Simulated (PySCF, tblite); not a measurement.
# C3H10GeO2Si2: geometry, infrared bands and NMR shifts

What infrared bands and NMR shifts should C3H10GeO2Si2 (`CO[C]1=CO[SiH2][SiH2][GeH2]1`) show?

The runs use tblite 0.8.0 and PySCF 2.14.0, with density-fitted response routines of our own; the level of theory stands in each step. All values are computed, except where a source is named. Atoms are numbered from 0 throughout.

**1. The starting structure**

18 atoms, charge 0, multiplicity 1; geometry from: force field or distance geometry start.

Bonds of the start (Å): C0–O1 1.43, O1–C2 1.38, C2–C3 1.29, C3–O4 1.37, O4–Si5 1.74, Si5–Si6 2.25, Si6–Ge7 2.35, Ge7–C2 1.93, C0–H8 1.10, C0–H9 1.11, C0–H10 1.11, C3–H11 1.11, Si5–H12 1.48, Si5–H13 1.47, Si6–H14 1.48, Si6–H15 1.44, Ge7–H16 1.51, Ge7–H17 1.53.

**2. Geometry optimisation with GFN2-xTB**

The job: settings as JSON, then the geometry in Å.

```
{"job": {"kind": "relax", "xc": "GFN2-xTB", "basis": "xTB"}, "charge": 0, "multiplicity": 1}
C      3.181600    -0.161300    -0.196700
O      1.923900     0.261300    -0.731500
C      0.740400     0.118600    -0.041900
C      0.459700    -1.034400     0.469900
O     -0.709000    -1.226800     1.158000
Si    -2.299000    -1.209000     0.446200
Si    -2.447500     0.773900    -0.614500
Ge    -0.381200     1.682300     0.044200
H      3.971600     0.047400    -0.927200
H      3.441400     0.327600     0.763500
H      3.130600    -1.265500    -0.110000
H      1.226400    -1.830100     0.336400
H     -3.222600    -1.250600     1.596700
H     -2.508400    -2.319900    -0.488000
H     -3.557500     1.530300     0.016900
H     -2.561100     0.639100    -2.040500
H     -0.440900     2.328500     1.412900
H      0.042900     2.595000    -1.105900
```

Started as:

```console
> OMP_NUM_THREADS=1 python probes_run.py task.json out
```

This one command runs all jobs of the session in turn.

Standard output:

```text
step      E/eV     max force
  0    -680.74684    2.271
  1    -680.96793    1.687
  2    -681.14217    0.966
  3    -681.22091    0.798
  4    -681.34016    0.837
  5    -681.39054    0.605
  6    -681.42940    0.436
  7    -681.46310    0.623
  8    -681.50964    0.813
  9    -681.54874    0.599
 10    -681.57099    0.309
 11    -681.58009    0.172
 12    -681.58506    0.240
 13    -681.59071    0.234
 14    -681.59636    0.177
 15    -681.60141    0.203
 16    -681.60607    0.251
 17    -681.61066    0.217
 18    -681.61503    0.151
 19    -681.61914    0.144
 20    -681.62266    0.183
 21    -681.62579    0.197
 22    -681.62896    0.145
 23    -681.63234    0.154
 24    -681.63619    0.145
 25    -681.64108    0.236
 26    -681.64775    0.296
 27    -681.65652    0.258
 28    -681.66614    0.284
 29    -681.67447    0.210
 30    -681.68089    0.191
 31    -681.68573    0.180
 32    -681.68793    0.213
 33    -681.69228    0.167
 34    -681.69484    0.119
 35    -681.69881    0.115
 36    -681.70171    0.149
 37    -681.70603    0.156
 38    -681.70951    0.113
 39    -681.71213    0.100
 40    -681.71435    0.117
 41    -681.71741    0.153
 42    -681.72114    0.185
 43    -681.72505    0.175
 44    -681.72862    0.122
 45    -681.73138    0.142
 46    -681.73417    0.120
 47    -681.73745    0.150
 48    -681.74051    0.118
 49    -681.74244    0.101
 50    -681.74355    0.082
 51    -681.74436    0.098
 52    -681.74530    0.080
 53    -681.74683    0.089
 54    -681.74761    0.065
 55    -681.74844    0.058
 56    -681.74896    0.049
 57    -681.74934    0.048
 58    -681.74953    0.031
 59    -681.74964    0.029
 60    -681.74975    0.028
 61    -681.74993    0.042
 62    -681.75021    0.061
 63    -681.75053    0.056
 64    -681.75076    0.027
 65    -681.75088    0.020
 66    -681.75096    0.021
 67    -681.75103    0.024
 68    -681.75110    0.016
 69    -681.75115    0.015
 70    -681.75118    0.014
 71    -681.75123    0.020
 72    -681.75129    0.022
 73    -681.75137    0.018
 74    -681.75142    0.015
 75    -681.75145    0.016
 76    -681.75148    0.014
 77    -681.75152    0.012
 78    -681.75156    0.011
 79    -681.75158    0.009
```

Step by step: (not every step is listed)

| step | energy from step 0 (eV) | largest force (eV/Å) |
| --- | --- | --- |
| 0 | 0.0000 | 2.2711 |
| 1 | -0.2211 | 1.6874 |
| 2 | -0.3953 | 0.9664 |
| 3 | -0.4741 | 0.7979 |
| 4 | -0.5933 | 0.8365 |
| 5 | -0.6437 | 0.6051 |
| 6 | -0.6826 | 0.4364 |
| 7 | -0.7163 | 0.6226 |
| 8 | -0.7628 | 0.8134 |
| 14 | -0.8495 | 0.1768 |
| 20 | -0.8758 | 0.1834 |
| 26 | -0.9009 | 0.2964 |
| 32 | -0.9411 | 0.2128 |
| 38 | -0.9627 | 0.1131 |
| 44 | -0.9818 | 0.1223 |
| 50 | -0.9967 | 0.0821 |
| 56 | -1.0021 | 0.0492 |
| 62 | -1.0034 | 0.0608 |
| 68 | -1.0043 | 0.0158 |
| 74 | -1.0046 | 0.0146 |
| 75 | -1.0046 | 0.0155 |
| 76 | -1.0046 | 0.0139 |
| 77 | -1.0047 | 0.0120 |
| 78 | -1.0047 | 0.0112 |
| 79 | -1.0047 | 0.0094 |

Distances of close pairs at the start and the end, largest changes first:

| bond | before (Å) | after (Å) | change (Å) |
| --- | --- | --- | --- |
| O4–Si5 | 1.742 | 1.624 | -0.118 |
| Si5–Si6 | 2.254 | 2.320 | +0.066 |
| C2–Ge7 | 1.926 | 1.968 | +0.041 |
| C2–C3 | 1.292 | 1.330 | +0.038 |
| Si6–H15 | 1.437 | 1.471 | +0.034 |
| C3–H11 | 1.113 | 1.084 | -0.029 |
| C0–O1 | 1.431 | 1.406 | -0.024 |
| Ge7–H17 | 1.528 | 1.507 | -0.021 |

The final coordinates are the input of the step that follows.

**3. Infrared spectrum with GFN2-xTB**

The job: settings as JSON, then the geometry in Å.

```
{"job": {"kind": "ir", "xc": "GFN2-xTB", "basis": "xTB"}, "charge": 0, "multiplicity": 1}
C      3.096190    -0.253191    -0.227174
O      2.026880     0.654879    -0.327038
C      0.787967     0.267111     0.111668
C      0.504541    -0.928375     0.621122
O     -0.733286    -1.281269     1.077689
Si    -2.229849    -1.293290     0.446462
Si    -2.565877     0.759767    -0.579880
Ge    -0.461432     1.755764    -0.196358
H      3.967863     0.263986    -0.625052
H      3.281851    -0.535173     0.814153
H      2.906272    -1.156667    -0.816605
H      1.229169    -1.721151     0.770561
H     -2.961218    -1.585941     1.675014
H     -2.347997    -2.419869    -0.494253
H     -3.642341     1.600530    -0.043958
H     -2.805686     0.699094    -2.029817
H     -0.344722     2.618863     1.042239
H      0.282915     2.561252    -1.230430
```

Standard output:

```text
mode    cm-1     km/mol
  1      27.2      1.42
  2      75.9      1.23
  3     117.7      1.40
  4     151.4      3.01
  5     177.8     11.83
  6     204.9      4.93
  7     231.5      2.38
  8     274.6     22.68
  9     313.7     12.96
 10     330.3     14.53
 11     334.1     13.79
 12     358.4      4.20
 13     375.3      5.16
 14     440.9      9.20
 15     444.9     31.44
 16     495.7     26.69
 17     525.5      5.74
 18     556.6    403.69
 19     593.9      4.95
 20     632.5     47.86
 21     639.2     19.71
 22     665.8    171.93
 23     731.7    428.93
 24     763.1     68.02
 25     774.7    131.85
 26     801.5     10.51
 27     806.8    256.83
 28     864.8    219.39
 29     997.3     64.92
 30    1120.0      3.94
 31    1127.5    307.16
 32    1160.4     29.54
 33    1188.7    177.75
 34    1289.9      7.22
 35    1396.4      0.33
 36    1467.9      5.30
 37    1487.1      5.68
 38    1672.8      6.94
 39    1876.8    397.06
 40    1956.9    456.43
 41    2148.0    201.35
 42    2177.6    383.77
 43    2206.6    329.69
 44    2275.5    302.56
 45    2924.3     41.19
 46    2942.5     26.42
 47    3008.7     77.13
 48    3023.8     14.50
```

Which atoms move in the most intense modes:

| cm⁻¹ | km/mol | atoms |
| --- | --- | --- |
| 557 | 403.7 | H15 31 %, H14 21 %, H16 12 % |
| 732 | 428.9 | H12 38 %, H13 32 % |
| 1128 | 307.2 | O1 27 %, C2 20 %, C0 15 %, O4 13 % |
| 1877 | 397.1 | H16 80 %, H17 19 % |
| 1957 | 456.4 | H17 80 %, H16 18 % |
| 2178 | 383.8 | H15 93 % |
| 2207 | 329.7 | H14 96 % |
| 2276 | 302.6 | H12 96 % |

**4. NMR shieldings: PBE0/pcSseg-1**

The job, as its differences from that of step 3:

```diff
@@ -1,2 +1,2 @@
-{"job": {"kind": "ir", "xc": "GFN2-xTB", "basis": "xTB"}, "charge": 0, "multiplicity": 1}
+{"job": {"kind": "nmr", "xc": "PBE0", "basis": "pcSseg-1"}, "charge": 0, "multiplicity": 1}
 C      3.096190    -0.253191    -0.227174
```

Level: GIAO PBE0/pcSseg-1 NMR shielding, non-relativistic, gas phase.

Standard output:

```text
coarse grid: 70864 points
cycle   1  E = -2925.5380773971  dE =  3.966e-01  |g| = 1.109e+00  |ddm| = 4.062e+00
cycle   2  E = -2925.3787074175  dE =  1.594e-01  |g| = 1.411e+00  |ddm| = 1.925e+00
cycle   3  E = -2925.6643111989  dE = -2.856e-01  |g| = 2.271e-01  |ddm| = 1.429e+00
cycle   4  E = -2925.6722881078  dE = -7.977e-03  |g| = 7.372e-02  |ddm| = 2.038e-01
cycle   5  E = -2925.6728767257  dE = -5.886e-04  |g| = 2.188e-02  |ddm| = 6.648e-02
cycle   6  E = -2925.6729673555  dE = -9.063e-05  |g| = 9.116e-03  |ddm| = 2.585e-02
cycle   7  E = -2925.6729838434  dE = -1.649e-05  |g| = 1.159e-03  |ddm| = 9.118e-03
cycle   8  E = -2925.6729841773  dE = -3.339e-07  |g| = 4.381e-04  |ddm| = 1.859e-03
final grid: 146656 points
cycle   9  E = -2925.6729832872  dE = -2.589e-08  |g| = 6.688e-04  |ddm| = 2.793e-03
cycle  10  E = -2925.6729831677  dE =  1.195e-07  |g| = 1.005e-03  |ddm| = 1.657e-03
cycle  11  E = -2925.6729833985  dE = -2.308e-07  |g| = 9.784e-05  |ddm| = 9.527e-04
cycle  12  E = -2925.6729834005  dE = -1.944e-09  |g| = 1.850e-05  |ddm| = 9.459e-05
cycle  13  E = -2925.6729834005  dE = -7.412e-11  |g| = 7.593e-06  |ddm| = 2.781e-05
converged SCF energy = -2925.6729834005

GIAO shielding tensors (ppm)
atom      isotropic    diamagn.    paramagn.     s11        s22        s33       span
  0 C      130.429     245.475    -115.046     97.840    112.825    180.621     82.781
  1 O      242.077     399.049    -156.972    188.536    240.805    296.890    108.354
  2 C       33.357     260.943    -227.586    -49.539     44.740    104.869    154.407
  3 C       50.114     252.811    -202.697    -34.641     76.764    108.219    142.860
  4 O      293.975     398.664    -104.689    230.811    278.725    372.391    141.580
  5 Si     383.482     879.524    -496.043    329.794    353.669    466.982    137.188
  6 Si     472.805     881.370    -408.566    459.882    465.833    492.699     32.817
  7 Ge    1615.942    2757.255   -1141.313   1520.820   1632.938   1694.070    173.250
  8 H       27.718      28.045      -0.327     23.461     25.677     34.015     10.554
  9 H       28.377      29.407      -1.030     25.168     25.614     34.350      9.182
 10 H       28.454      30.244      -1.790     25.156     26.011     34.196      9.040
 11 H       25.085      32.821      -7.736     21.015     25.312     28.930      7.915
 12 H       26.327      28.484      -2.157     22.324     24.785     31.872      9.548
 13 H       26.210      28.569      -2.360     22.240     24.752     31.637      9.397
 14 H       28.104      28.828      -0.724     24.245     25.266     34.802     10.557
 15 H       28.009      29.149      -1.140     24.401     25.335     34.292      9.892
 16 H       27.416      29.840      -2.425     21.084     21.950     39.213     18.129
 17 H       27.635      30.166      -2.531     20.633     23.191     39.081     18.448
```

Run time: 99 s. Hardware: 1 thread of Arm Neoverse N1, shared host; peak memory 1.1 GiB.

Shifts follow as δ = σ(reference) − σ, with reference shieldings (ppm) from runs at the same level and on the same kind of geometry: ¹H TMS 31.72, ¹³C TMS 186.9, ²⁹Si TMS 349.2, ¹⁷O H2O 336.1, ⁷³Ge GeMe4 1331. The references are single molecules in the gas phase, so shifts against H2O, NH3, PH3, H3PO4 or CFCl3 are not on the usual liquid scales and can be off by tens of ppm. Atoms listed in one row are averaged.

| atoms | environment | σ (ppm) | δ (ppm) |
| --- | --- | --- | --- |
| C2 | alkene carbon bearing oxygen | 33.4 | 153.6 |
| C3 | alkene carbon bearing oxygen | 50.1 | 136.8 |
| C0 | methyl carbon bonded to O | 130.4 | 56.5 |
| H11 | hydrogen on an alkene carbon bearing oxygen | 25.09 | 6.63 |
| H12, H13 | hydrogen on a silicon bonded to O, Si, in a 6-membered ring | 26.27 | 5.45 |
| H16, H17 | hydrogen on a germanium bonded to C, Si, in a 6-membered ring | 27.53 | 4.19 |
| H14, H15 | hydrogen on a silicon bonded to Ge, Si, in a 6-membered ring | 28.06 | 3.66 |
| H8, H9, H10 | hydrogen on a methyl carbon bonded to O | 28.18 | 3.53 |
| O1 | ether oxygen | 242.1 | 94.0 |
| O4 | oxygen bonded to C, Si, in a 6-membered ring | 294.0 | 42.1 |
| Si5 | silicon bonded to O, Si, 2 H, in a 6-membered ring | 383.5 | -34.3 |
| Si6 | silicon bonded to Ge, Si, 2 H, in a 6-membered ring | 472.8 | -123.6 |
| Ge7 | germanium bonded to C, Si, 2 H, in a 6-membered ring | 1616 | -285 |

Charges from the same density, by scheme (e):

| atoms | Mulliken | IAO | Hirshfeld | ESP fit |
| --- | --- | --- | --- | --- |
| C0 | -0.04 | -0.21 | -0.04 | -0.13 |
| O1 | -0.49 | -0.33 | -0.12 | -0.23 |
| C2 | -0.17 | -0.09 | -0.05 | 0.03 |
| C3 | 0.19 | -0.04 | -0.02 | -0.14 |
| O4 | -0.61 | -0.61 | -0.21 | -0.32 |
| Si5 | 0.65 | 0.76 | 0.32 | 0.46 |
| Si6 | 0.08 | 0.11 | 0.15 | 0.07 |
| Ge7 | 0.15 | 0.36 | 0.22 | 0.19 |

Mayer bond orders: C0–O1 0.91, O1–C2 0.96, C2–C3 1.71, C3–O4 0.89, O4–Si5 0.93, Si5–Si6 0.86, Si6–Ge7 0.89, Ge7–C2 0.79.

Ring of atoms C2, C3, O4, Si5, Si6, Ge7: NICS(0) -1.6, NICS(1) -1.6, NICS(1)zz 4.0 ppm (means of both faces).

**5. Summary of results**

| quantity | value |
| --- | --- |
| strongest single infrared mode (GFN2-xTB) | 1957 cm⁻¹, 456 km/mol |
| zero-point energy (GFN2-xTB) | 71.7 kcal/mol |
| ¹³C shifts against TMS (PBE0/pcSseg-1) | 153.6, 136.8, 56.5 ppm |
| ¹H shifts against TMS (PBE0/pcSseg-1, means over atoms taken as alike) | 6.63, 5.45, 4.19, 3.66, 3.53 ppm |
| ¹⁷O shifts against H2O (PBE0/pcSseg-1) | 94.0, 42.1 ppm |
| ²⁹Si shifts against TMS (PBE0/pcSseg-1) | -34.3, -123.6 ppm |
| ⁷³Ge shifts against GeMe4 (PBE0/pcSseg-1) | -285 ppm |

Relaxing lowered the energy by 1.005 eV in 79 steps; the close pair that moved most is O4–Si5, from 1.742 to 1.624 Å. No mode is imaginary among the 48: a minimum at this level. The strongest single mode, at 1957 cm⁻¹, moves mainly H17. GFN2-xTB is a fitted tight-binding method: band positions and strengths are rough. Its intensities can rank the bands wrongly. H11 (hydrogen on an alkene carbon bearing oxygen) lies farthest downfield among hydrogen, at 6.63 ppm; olefinic region. At PBE0/pcSseg-1: Shielding is most anisotropic at Ge7 (span 173 ppm, paramagnetic term -1141 ppm). Spin-orbit coupling is left out, which matters for shieldings and couplings at and beside the heavy atoms.
